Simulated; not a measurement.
C₂H₇AlSi, SMILES [CH2]1[AlH][CH2][SiH2]1: vertical energies of changing the electron count, run with the DFT code, driven from Python.

`c2h7alsi.xyz`
```text
11

C    -0.33360    1.01810   -0.65130
Al    0.77850    1.05160    0.97410
C     0.29590   -0.90010    0.87910
Si   -0.59490   -0.75790   -0.66750
H     0.16120    1.39020   -1.58960
H    -1.32810    1.63620   -0.50560
H     2.21340    1.77000    1.23810
H    -0.26030   -1.20730    1.74230
H     1.22710   -1.52670    0.79970
H    -0.00070   -1.42440   -1.77440
H    -2.09310   -1.10670   -0.42440
```

`ip_c2h7alsi.py`
```python
# -*- coding: utf-8 -*-
"""Vertical ionisation energy and electron affinity of C2H7AlSi."""

import dft as az


def energy_of(molecule, charge=0, unpaired=0):
    calc = molecule.calculation().basis(gaussian="def2-SVPD").functional("PBE0", dispersion="d4")
    if charge:
        calc = calc.charge(charge)
    if unpaired:
        calc = calc.spin("collinear", total=unpaired)
    report = calc.run().report
    if report["published_state_doubts"]:
        print("  doubts:", report["published_state_doubts"])
    return report["free_energy_ev"]


def main():
    system = az.Crystal.molecule_from_extxyz("c2h7alsi.xyz")

    # total-energy differences at one geometry
    parent = energy_of(system, 0, 0)
    cation = energy_of(system, 1, 1)
    print(f"E(N)   = {parent:.5f} eV")
    print(f"E(N-1) = {cation:.5f} eV  (1 unpaired)")
    print(f"vertical ionisation energy {cation - parent:.3f} eV")
    anion = energy_of(system, -1, 1)
    print(f"E(N+1) = {anion:.5f} eV  (1 unpaired)")
    print(f"vertical electron affinity {parent - anion:.3f} eV" + ("" if anion < parent else " (unbound in this basis)"))
    print(f"fundamental gap IP - EA = {cation + anion - 2 * parent:.3f} eV")


if __name__ == "__main__":
    main()
```

What does it cost to change the electron count at this fixed geometry?

At this unrelaxed geometry removing an electron costs 8.67 eV and adding one releases 0.63 eV.

The output:

```console
$ python ip_c2h7alsi.py
E(N)   = -16646.31413 eV
E(N-1) = -16637.64055 eV  (1 unpaired)
vertical ionisation energy 8.674 eV
E(N+1) = -16646.93970 eV  (1 unpaired)
vertical electron affinity 0.626 eV
fundamental gap IP - EA = 8.048 eV
```

Notes:
- Total energies depend on the basis set; only differences at equal settings carry meaning.
- The geometry is a force-field or estimated start, not a minimum of this method, and the basis set is short of its limit. All parts are taken at fixed geometry, without zero-point energy. At an unrelaxed start these energies can be a whole eV from those at the minimum, and a small affinity can change sign.
- Hardware and time: 42 s on 1 thread of Arm Neoverse V1, with other jobs on the host, peak memory 0.47 GiB.
